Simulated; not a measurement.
# Mo2C: the cost of one run

Program: an electronic-structure code. Level of theory: DFT PBE, scalar-relativistic, plane waves, PAW. These are calculated values, not measurements.

1 further run of the same task is left out (set aside as unsound or not needed).

**1. The system as given**

The structure is trigonal, space group P-3m1 (No. 164). The conventional cell has a = 3.059 Å, b = 3.059 Å, c = 4.659 Å, α = 90.00°, β = 90.00°, γ = 120.00°. Around Mo (site symmetry 3m) lie 3 C at 2.12 Å. Around C (site symmetry -3m) lie 6 Mo at 2.12 Å.

As a file:

```
CELL_PARAMETERS angstrom
3.05931 0.00000 0.00000
-1.52965 2.64944 0.00000
0.00000 0.00000 4.65912
ATOMIC_POSITIONS crystal
Mo 0.33333 0.66667 0.24995
Mo 0.66667 0.33333 0.75005
C 0.00000 0.00000 0.50000
```

It goes back to an entry of the Materials Project, which need not be the stable form.

This cell was relaxed beforehand with the same method: volume 12.59 Å³/atom, gap on the mesh none (metal).

The bulk reference comes from a run made before at the same settings: -3387.7345 eV/atom.

**2. Cutting the (101) slab**

Planes are indexed in the bulk's conventional cell (P-3m1 (No. 164)), a = 3.059 Å, b = 3.059 Å, c = 4.659 Å, α = 90.00°, β = 90.00°, γ = 120.00°.

Cut from the relaxed bulk: a (101) slab, 5.0 Å thick as cut, with 15 Å of vacuum; its outer planes are Mo2C (top) and Mo2C (bottom).

The slab as cut. Its planes from the bottom up:

| plane | atoms per cell | height over the lowest (Å) |
| --- | --- | --- |
| 1 | Mo2C | 0.00 |
| 2 | Mo2C | 2.30 |
| 3 | Mo2C | 4.61 |

**3. The slab as cut, atoms at the bulk's places**

The cell repeats along c, and a dipole correction in the vacuum removes the field between the copies.

The input, input.yaml:

```yaml
crystal:
  lattice:
    - [3.0593076751, 0.0, 0.0]
    - [-1.5296538376, 5.3597529336, 0.0]
    - [0.0, 0.0, 19.9898300198]
  atoms:
    - { symbol: Mo, position: [0.7980650824, 0.5961301649, 0.3751907841] }
    - { symbol: C, position: [0.4332649016, 0.8665298032, 0.3847863037] }
    - { symbol: Mo, position: [0.0684647207, 0.1369294415, 0.3943818233] }
    - { symbol: Mo, position: [0.4202416835, 0.840483367, 0.4904044804] }
    - { symbol: C, position: [0.0554415026, 0.1108830053, 0.5] }
    - { symbol: Mo, position: [0.6906413218, 0.3812826436, 0.5095955196] }
    - { symbol: Mo, position: [0.0424182845, 0.0848365691, 0.6056181767] }
    - { symbol: C, position: [0.6776181037, 0.3552362074, 0.6152136963] }
    - { symbol: Mo, position: [0.3128179228, 0.6256358457, 0.6248092159] }
basis:
  ecutwfc: 420
kpoints:
  mp_grid: { grid: [12, 7, 1] }
hamiltonian:
  xc: pbe
scf:
  occupations: { method: gaussian, width: 0.1 }
output:
  forces: true
  stress: true
  eigenvalues: true
  write_density: true
  write_potential: true
  elf: true
  volumetric_format: npy
efield:
  axis: 3
  dipole_correction: true
```

Command:

```
dft run input.yaml --threads 1 --pin off --max-ram 2560MiB --backend cpu --events-out ev --progress --plain --runs-dir out
```

Q: Estimate wall time and peak memory on 1 thread of AMD EPYC (Zen 3), shared host.

About 3.6 min, with a peak of 0.84 GiB.
